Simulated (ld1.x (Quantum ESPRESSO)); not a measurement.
# P: generating and testing a PAW potential, part 2 of 2

Do these settings give a usable potential? It is generated, then checked for transferability, scattering, ghosts and hardness.

ld1.x (Quantum ESPRESSO) 7.5; PBE, scalar-relativistic. Step numbers count through all parts.

## Step 3: Testing the new file in other configurations

The input, P.test.in:

```
 &input
   title='P', zed=15., rel=1, dft='PBE', iswitch=2,
   config='[Ne] 3s2 3p3 3d-2'
 /
 &test
   file_pseudo='P.UPF', nconf=8,
   configts(1)='2s2 2p6 3s2 3p3',
   configts(2)='2s2 2p6 3s2 3p2',
   configts(3)='2s2 2p6 3s2 3p1',
   configts(4)='2s2 2p6 3s2 3p0',
   configts(5)='2s2 2p6 3s2 3p2.5',
   configts(6)='2s2 2p6 3s1 3p0',
   configts(7)='2s2 2p6 3s1 3p4',
   configts(8)='2s2 2p5 3s2 3p3'
 /
```

Launch:

```bash
$ ld1.x < P.test.in > P.test.out
```

P.test.out, the pseudopotential blocks:

```text
     ---------------------- Testing the pseudopotential ----------------------

     P
     scalar relativistic calculation

     atomic number is 15.00   valence charge is 13.00
     dft =SLA  PW   PBX  PBC   lsd =0 sic =0 latt =0  beta=0.20 tr2=1.0E-14
     mesh =1147 r(mesh) = 101.18493 xmin = -7.00 dx = 0.01250

     n l     nl             e AE (Ry)        e PS (Ry)    De AE-PS (Ry)
     1 0     2S   1( 2.00)      -12.78814      -12.78778       -0.00036
     2 1     2P   1( 6.00)       -9.15012       -9.14974       -0.00038
     2 0     3S   1( 2.00)       -1.02672       -1.02669       -0.00003
     3 1     3P   1( 3.00)       -0.40475       -0.40472       -0.00002

     eps = 6.7E-15  iter =  6

     Etot =    -683.805637 Ry,    -341.902819 Ha,   -9303.649656 eV
     Etotps =  -269.295131 Ry,    -134.647566 Ha,   -3663.946917 eV

     Ekin =     257.909643 Ry,     128.954821 Ha,    3509.039451 eV
     Encl =    -655.980904 Ry,    -327.990452 Ha,   -8925.074874 eV
     Ehrt =     174.762927 Ry,      87.381463 Ha,    2377.770754 eV
     Ecxc =     -45.986797 Ry,     -22.993398 Ha,    -625.682248 eV
     (Ecc =      -0.000050 Ry,      -0.000025 Ha,      -0.000679 eV)

     ---------------------- End of pseudopotential test ----------------------

     ---------------------- Testing the pseudopotential ----------------------

     P
     scalar relativistic calculation

     atomic number is 15.00   valence charge is 13.00
     dft =SLA  PW   PBX  PBC   lsd =0 sic =0 latt =0  beta=0.20 tr2=1.0E-14
     mesh =1147 r(mesh) = 101.18493 xmin = -7.00 dx = 0.01250

     n l     nl             e AE (Ry)        e PS (Ry)    De AE-PS (Ry)
     1 0     2S   1( 2.00)      -13.56972      -13.56936       -0.00036
     2 1     2P   1( 6.00)       -9.93320       -9.93278       -0.00042
     2 0     3S   1( 2.00)       -1.71157       -1.71152       -0.00005
     3 1     3P   1( 2.00)       -1.04479       -1.04474       -0.00006

     eps = 2.6E-15  iter =  9

     Etot =    -683.090526 Ry,    -341.545263 Ha,   -9293.920070 eV
     Etotps =  -268.580016 Ry,    -134.290008 Ha,   -3654.217273 eV
     dEtot_ae =       0.715111 Ry
     dEtot_ps =       0.715116 Ry,   Delta E=      -0.000004 Ry

     Ekin =     257.255054 Ry,     128.627527 Ha,    3500.133325 eV
     Encl =    -645.774232 Ry,    -322.887116 Ha,   -8786.206032 eV
     Ehrt =     165.373681 Ry,      82.686841 Ha,    2250.023558 eV
     Ecxc =     -45.434519 Ry,     -22.717260 Ha,    -618.168124 eV
     (Ecc =      -0.000050 Ry,      -0.000025 Ha,      -0.000679 eV)

     ---------------------- End of pseudopotential test ----------------------

     ---------------------- Testing the pseudopotential ----------------------

     P
     scalar relativistic calculation

     atomic number is 15.00   valence charge is 13.00
     dft =SLA  PW   PBX  PBC   lsd =0 sic =0 latt =0  beta=0.20 tr2=1.0E-14
     mesh =1147 r(mesh) = 101.18493 xmin = -7.00 dx = 0.01250

     n l     nl             e AE (Ry)        e PS (Ry)    De AE-PS (Ry)
     1 0     2S   1( 2.00)      -14.51792      -14.51769       -0.00023
     2 1     2P   1( 6.00)      -10.88440      -10.88402       -0.00037
     2 0     3S   1( 2.00)       -2.49572       -2.49568       -0.00004
     3 1     3P   1( 1.00)       -1.78418       -1.78407       -0.00012

     eps = 6.8E-16  iter =  9

     Etot =    -681.683247 Ry,    -340.841624 Ha,   -9274.773072 eV
     Etotps =  -267.172742 Ry,    -133.586371 Ha,   -3635.070334 eV
     dEtot_ae =       2.122390 Ry
     dEtot_ps =       2.122390 Ry,   Delta E=       0.000000 Ry

     Ekin =     255.930248 Ry,     127.965124 Ha,    3482.108415 eV
     Encl =    -633.224669 Ry,    -316.612335 Ha,   -8615.460530 eV
     Ehrt =     154.900304 Ry,      77.450152 Ha,    2107.525995 eV
     Ecxc =     -44.778624 Ry,     -22.389312 Ha,    -609.244214 eV
     (Ecc =      -0.000050 Ry,      -0.000025 Ha,      -0.000679 eV)

     ---------------------- End of pseudopotential test ----------------------

     ---------------------- Testing the pseudopotential ----------------------

     P
     scalar relativistic calculation

     atomic number is 15.00   valence charge is 13.00
     dft =SLA  PW   PBX  PBC   lsd =0 sic =0 latt =0  beta=0.20 tr2=1.0E-14
     mesh =1147 r(mesh) = 101.18493 xmin = -7.00 dx = 0.01250

     n l     nl             e AE (Ry)        e PS (Ry)    De AE-PS (Ry)
     1 0     2S   1( 2.00)      -15.61064      -15.61074        0.00010
     2 1     2P   1( 6.00)      -11.98189      -11.98160       -0.00029
     2 0     3S   1( 2.00)       -3.35247       -3.35245       -0.00002
     3 1     3P   1( 0.00)       -2.59815       -2.59787       -0.00027

     eps = 7.9E-15  iter =  8

     Etot =    -679.497469 Ry,    -339.748735 Ha,   -9245.034047 eV
     Etotps =  -264.987029 Ry,    -132.493514 Ha,   -3605.332192 eV
     dEtot_ae =       4.308168 Ry
     dEtot_ps =       4.308103 Ry,   Delta E=       0.000065 Ry

     Ekin =     253.861147 Ry,     126.930573 Ha,    3453.956861 eV
     Encl =    -618.582474 Ry,    -309.291237 Ha,   -8416.243316 eV
     Ehrt =     143.796255 Ry,      71.898128 Ha,    1956.447722 eV
     Ecxc =     -44.061957 Ry,     -22.030978 Ha,    -599.493459 eV
     (Ecc =      -0.000050 Ry,      -0.000025 Ha,      -0.000679 eV)

     ---------------------- End of pseudopotential test ----------------------

     ---------------------- Testing the pseudopotential ----------------------

     P
     scalar relativistic calculation

     atomic number is 15.00   valence charge is 13.00
     dft =SLA  PW   PBX  PBC   lsd =0 sic =0 latt =0  beta=0.20 tr2=1.0E-14
     mesh =1147 r(mesh) = 101.18493 xmin = -7.00 dx = 0.01250

     n l     nl             e AE (Ry)        e PS (Ry)    De AE-PS (Ry)
     1 0     2S   1( 2.00)      -13.15603      -13.15565       -0.00037
     2 1     2P   1( 6.00)       -9.51858       -9.51818       -0.00041
     2 0     3S   1( 2.00)       -1.35452       -1.35448       -0.00004
     3 1     3P   1( 2.50)       -0.71036       -0.71032       -0.00004

     eps = 5.3E-15  iter = 11

     Etot =    -683.528192 Ry,    -341.764096 Ha,   -9299.874819 eV
     Etotps =  -269.017686 Ry,    -134.508843 Ha,   -3660.172081 eV
     dEtot_ae =       0.277445 Ry
     dEtot_ps =       0.277445 Ry,   Delta E=       0.000000 Ry

     Ekin =     257.660073 Ry,     128.830036 Ha,    3505.643880 eV
     Encl =    -651.193881 Ry,    -325.596940 Ha,   -8859.944108 eV
     Ehrt =     170.242861 Ry,      85.121431 Ha,    2316.272123 eV
     Ecxc =     -45.726739 Ry,     -22.863369 Ha,    -622.143977 eV
     (Ecc =      -0.000050 Ry,      -0.000025 Ha,      -0.000679 eV)

     ---------------------- End of pseudopotential test ----------------------

     ---------------------- Testing the pseudopotential ----------------------

     P
     scalar relativistic calculation

     atomic number is 15.00   valence charge is 13.00
     dft =SLA  PW   PBX  PBC   lsd =0 sic =0 latt =0  beta=0.20 tr2=1.0E-14
     mesh =1147 r(mesh) = 101.18493 xmin = -7.00 dx = 0.01250

     n l     nl             e AE (Ry)        e PS (Ry)    De AE-PS (Ry)
     1 0     2S   1( 2.00)      -16.91264      -16.91333        0.00069
     2 1     2P   1( 6.00)      -13.28883      -13.28919        0.00035
     2 0     3S   1( 1.00)       -4.29705       -4.29705       -0.00001
     3 1     3P   1( 0.00)       -3.50109       -3.50087       -0.00021

     eps = 3.0E-15  iter =  7

     Etot =    -675.675139 Ry,    -337.837569 Ha,   -9193.028591 eV
     Etotps =  -261.164562 Ry,    -130.582281 Ha,   -3553.324890 eV
     dEtot_ae =       8.130498 Ry
     dEtot_ps =       8.130569 Ry,   Delta E=      -0.000071 Ry

     Ekin =     249.992823 Ry,     124.996411 Ha,    3401.325627 eV
     Encl =    -599.608055 Ry,    -299.804028 Ha,   -8158.083195 eV
     Ehrt =     131.691990 Ry,      65.845995 Ha,    1791.760800 eV
     Ecxc =     -43.241319 Ry,     -21.620660 Ha,    -588.328123 eV
     (Ecc =      -0.000050 Ry,      -0.000025 Ha,      -0.000679 eV)

     ---------------------- End of pseudopotential test ----------------------

     ---------------------- Testing the pseudopotential ----------------------

     P
     scalar relativistic calculation

     atomic number is 15.00   valence charge is 13.00
     dft =SLA  PW   PBX  PBC   lsd =0 sic =0 latt =0  beta=0.20 tr2=1.0E-14
     mesh =1147 r(mesh) = 101.18493 xmin = -7.00 dx = 0.01250

     n l     nl             e AE (Ry)        e PS (Ry)    De AE-PS (Ry)
     1 0     2S   1( 2.00)      -12.90101      -12.90038       -0.00063
     2 1     2P   1( 6.00)       -9.26213       -9.26160       -0.00053
     2 0     3S   1( 1.00)       -1.07856       -1.07843       -0.00013
     3 1     3P   1( 4.00)       -0.44625       -0.44622       -0.00003

     eps = 6.9E-15  iter = 10

     Etot =    -683.178392 Ry,    -341.589196 Ha,   -9295.115554 eV
     Etotps =  -268.667927 Ry,    -134.333964 Ha,   -3655.413370 eV
     dEtot_ae =       0.627245 Ry
     dEtot_ps =       0.627204 Ry,   Delta E=       0.000041 Ry

     Ekin =     257.178759 Ry,     128.589380 Ha,    3499.095276 eV
     Encl =    -653.576620 Ry,    -326.788310 Ha,   -8892.362921 eV
     Ehrt =     173.616975 Ry,      86.808487 Ha,    2362.179281 eV
     Ecxc =     -45.887042 Ry,     -22.943521 Ha,    -624.325006 eV
     (Ecc =      -0.000050 Ry,      -0.000025 Ha,      -0.000679 eV)

     ---------------------- End of pseudopotential test ----------------------

     ---------------------- Testing the pseudopotential ----------------------

     P
     scalar relativistic calculation

     atomic number is 15.00   valence charge is 13.00
     dft =SLA  PW   PBX  PBC   lsd =0 sic =0 latt =0  beta=0.20 tr2=1.0E-14
     mesh =1147 r(mesh) = 101.18493 xmin = -7.00 dx = 0.01250

     n l     nl             e AE (Ry)        e PS (Ry)    De AE-PS (Ry)
     1 0     2S   1( 2.00)      -15.06303      -15.06261       -0.00042
     2 1     2P   1( 5.00)      -11.53444      -11.53347       -0.00096
     2 0     3S   1( 2.00)       -1.94490       -1.94334       -0.00156
     3 1     3P   1( 3.00)       -1.22023       -1.22070        0.00046

     eps = 8.2E-15  iter = 16

     Etot =    -673.492212 Ry,    -336.746106 Ha,   -9163.328355 eV
     Etotps =  -258.979619 Ry,    -129.489810 Ha,   -3523.597226 eV
     dEtot_ae =      10.313425 Ry
     dEtot_ps =      10.315512 Ry,   Delta E=      -0.002087 Ry

     Ekin =     247.114511 Ry,     123.557255 Ha,    3362.164198 eV
     Encl =    -614.590899 Ry,    -307.295450 Ha,   -8361.935171 eV
     Ehrt =     152.157194 Ry,      76.078597 Ha,    2070.204090 eV
     Ecxc =     -43.660425 Ry,     -21.830212 Ha,    -594.030344 eV
     (Ecc =      -0.000050 Ry,      -0.000025 Ha,      -0.000679 eV)

     ---------------------- End of pseudopotential test ----------------------
```

The tests as a table, with energies relative to 2s2 2p6 3s2 3p3.

```csv
valence configuration,charge,ΔE all-electron (eV),error AE − PS (meV)
2s2 2p6 3s2 3p2,+1,9.730,-0.1
2s2 2p6 3s2 3p1,+2,28.877,0.0
2s2 2p6 3s2 3p0,+3,58.616,+0.9
2s2 2p6 3s2 3p2.5,+0.5,3.775,0.0
2s2 2p6 3s1 3p0,+4,110.621,-1.0
2s2 2p6 3s1 3p4,0,8.534,+0.6
2s2 2p5 3s2 3p3,+1,140.321,-28
```

## Step 4: Logarithmic derivatives

Taken from the files of the generation run. The phase is arctan(r·u′/u) with u = r·R, unwrapped, with energies in Ry. A pole is an energy at which the radial function vanishes at the test radius. The pseudo phase is shifted by a multiple of π to meet the all-electron one at the reference energy. Levels narrower than the energy grid can be missing from the poles. Left out: s, where the overlap operator is not positive , so their phases aren't trusted. The last column is the largest difference on the grid between −1 and +1 Ry.

| channel | radius (bohr) | reference (Ry) | poles AE | poles PS | window around the reference with phases within 0.05 rad (Ry) | largest difference near zero (rad) |
| --- | --- | --- | --- | --- | --- | --- |
| p | 1.05 | -0.40 | -8.23 | -8.23 | the whole range | 0.000 |
| d | 1.05 | 0.20 | none | none | the whole range | 0.000 |

Phases (rad) along the scan:

| E (Ry) | p AE | p PS | d AE | d PS |
| --- | --- | --- | --- | --- |
| -15.00 | 1.256 | 1.255 | 1.332 | 1.332 |
| -14.04 | 1.230 | 1.229 | 1.324 | 1.324 |
| -13.08 | 1.192 | 1.190 | 1.316 | 1.316 |
| -12.12 | 1.128 | 1.127 | 1.307 | 1.307 |
| -11.16 | 0.993 | 0.991 | 1.297 | 1.297 |
| -10.20 | 0.481 | 0.478 | 1.286 | 1.286 |
| -9.24 | -1.133 | -1.133 | 1.274 | 1.274 |
| -8.28 | -1.561 | -1.561 | 1.260 | 1.260 |
| -7.32 | -1.689 | -1.689 | 1.244 | 1.244 |
| -6.36 | -1.756 | -1.757 | 1.225 | 1.225 |
| -5.40 | -1.804 | -1.804 | 1.203 | 1.203 |
| -4.44 | -1.844 | -1.845 | 1.177 | 1.177 |
| -3.48 | -1.883 | -1.883 | 1.145 | 1.145 |
| -2.52 | -1.923 | -1.924 | 1.106 | 1.106 |
| -1.56 | -1.969 | -1.969 | 1.055 | 1.055 |
| -0.60 | -2.022 | -2.022 | 0.989 | 0.989 |
| 0.36 | -2.088 | -2.088 | 0.898 | 0.898 |
| 1.32 | -2.175 | -2.175 | 0.768 | 0.768 |
| 2.28 | -2.291 | -2.293 | 0.574 | 0.574 |
| 3.24 | -2.456 | -2.462 | 0.284 | 0.284 |
| 4.20 | -2.694 | -2.707 | -0.109 | -0.109 |

## Step 5: Cutoff and ghost test in a Bessel basis

A separate test, outside the generator: the pseudo-atom's Hamiltonian at the reference potential is diagonalised in spherical Bessel functions j_l(qr) that vanish at 20 bohr, with q² up to the cutoff.

No cutoffs are read. The overlap operator is not positive in s (lowest eigenvalue -0.151), so the test is not defined there. The ghost test is not conclusive.

## Step 6: Outcome

The summary covers parts 1 to 2.

| quantity | value |
| --- | --- |
| cutoffs | not determined |
| bound ghosts | not determined |
| largest test error (AE − PS) | -28 meV, for 2s2 2p5 3s2 3p3 |
| largest phase difference near zero energy, channels read | 0.000 rad |
| lowest eigenvalue of the overlap (Bessel basis) | -0.151 (s) |
| density cutoff estimated by the generator | 1029 Ry |

In words: The overlap operator is not positive definite in s, so a plane-wave run would break down once the basis is large enough. The worst unpolarised test, 2s2 2p5 3s2 3p3, is off by 28 meV on 140.3 eV; by total energies transferability rates as fair. That test lies far up in energy; among those under 40 eV, nearer to bonding, the largest error is 0.6 meV. No cutoffs are read. Ghosts could not be judged. Near zero energy the phases of the channels with partial waves that could be evaluated agree within 0.001 rad. These are tests on the free atom; a crystal test is still owed.

The calculation behind this took 1.2 s on one thread of Arm Neoverse V2. The machine was shared with other jobs.
